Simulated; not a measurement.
## H5PSi, SMILES [SiH3]P: the interaction energy of a dimer with the counterpoise correction, step by step

Computed with an electronic-structure code through its Python package.

Run as a notebook:

**Cell 1**
```python
import dft

BASIS = "def2-SVPD"
XC = "pbe"
VDW = "d3bj"
```

**Cell 2**
```python
FIRST = [
    ("Si", (-0.6408, -0.3615, -0.3959)),
    ("P", (1.0613, -0.0091, 1.0077)),
    ("H", (-1.8255, -0.6029, 0.4263)),
    ("H", (-0.2989, -1.5443, -1.1846)),
    ("H", (-0.8905, 0.7689, -1.2937)),
    ("H", (0.6647, 1.2602, 1.3871)),
    ("H", (1.9298, 0.4888, 0.0531)),
]
SECOND = [
    ("Si", (-3.4961, 1.1146, -1.4053)),
    ("P", (-5.5951, 1.7929, -1.7598)),
    ("H", (-3.3135, 1.0402, 0.0435)),
    ("H", (-2.6208, 2.1272, -1.9937)),
    ("H", (-3.204, -0.1907, -2.0028)),
    ("H", (-6.1866, 0.5901, -1.4188)),
    ("H", (-5.6169, 1.4834, -3.1078)),
]

def energy(atoms, ghosts=()):
    molecule = dft.Crystal.molecule()
    for symbol, xyz in atoms:
        molecule = molecule.atom(symbol, xyz)
    calc = (
        molecule.calculation()
        .basis(gaussian=BASIS)
        .functional(XC, dispersion=VDW)
    )
    deck = calc.input()
    if ghosts:
        deck = deck.set(dft.key.basis.gaussian.ghost_atoms, [{"symbol": s, "position_ang": list(xyz)} for s, xyz in ghosts])
    return dft.Session.from_dict(deck).plan().execute().report["free_energy_ev"]
```

**Cell 3**
```python
# ghost atoms carry the functions of the partner
both = energy(FIRST + SECOND)
alone = energy(FIRST) + energy(SECOND)
ghosted = energy(FIRST, SECOND) + energy(SECOND, FIRST)
print(f"dimer {both:.6f} eV")
print(f"interaction, uncorrected   {96.485332 * (both - alone):8.3f} kJ/mol")
print(f"interaction, counterpoise  {96.485332 * (both - ghosted):8.3f} kJ/mol")
print(f"basis-set superposition    {96.485332 * (alone - ghosted):8.3f} kJ/mol")
```
Output:
```text
dimer -34467.103780 eV
interaction, uncorrected      2.530 kJ/mol
interaction, counterpoise     7.281 kJ/mol
basis-set superposition       4.752 kJ/mol
```

Uncorrected it is 2.530 kJ/mol, with the counterpoise correction 7.281 kJ/mol; the difference, 4.75 kJ/mol, is the superposition error. In this basis both values are repulsive.

Reading the output:
- Total energies depend on the basis set; only differences at equal settings carry meaning.
- The dimer is a generated trial pose of unrelaxed monomers, not a minimum, so the figure is no binding energy, and the basis set is small.
- The whole script took 13 s on 1 thread of Intel(R) Xeon(R) Processor @ 2.30GHz, with other jobs on the host, peak memory 0.33 GiB.
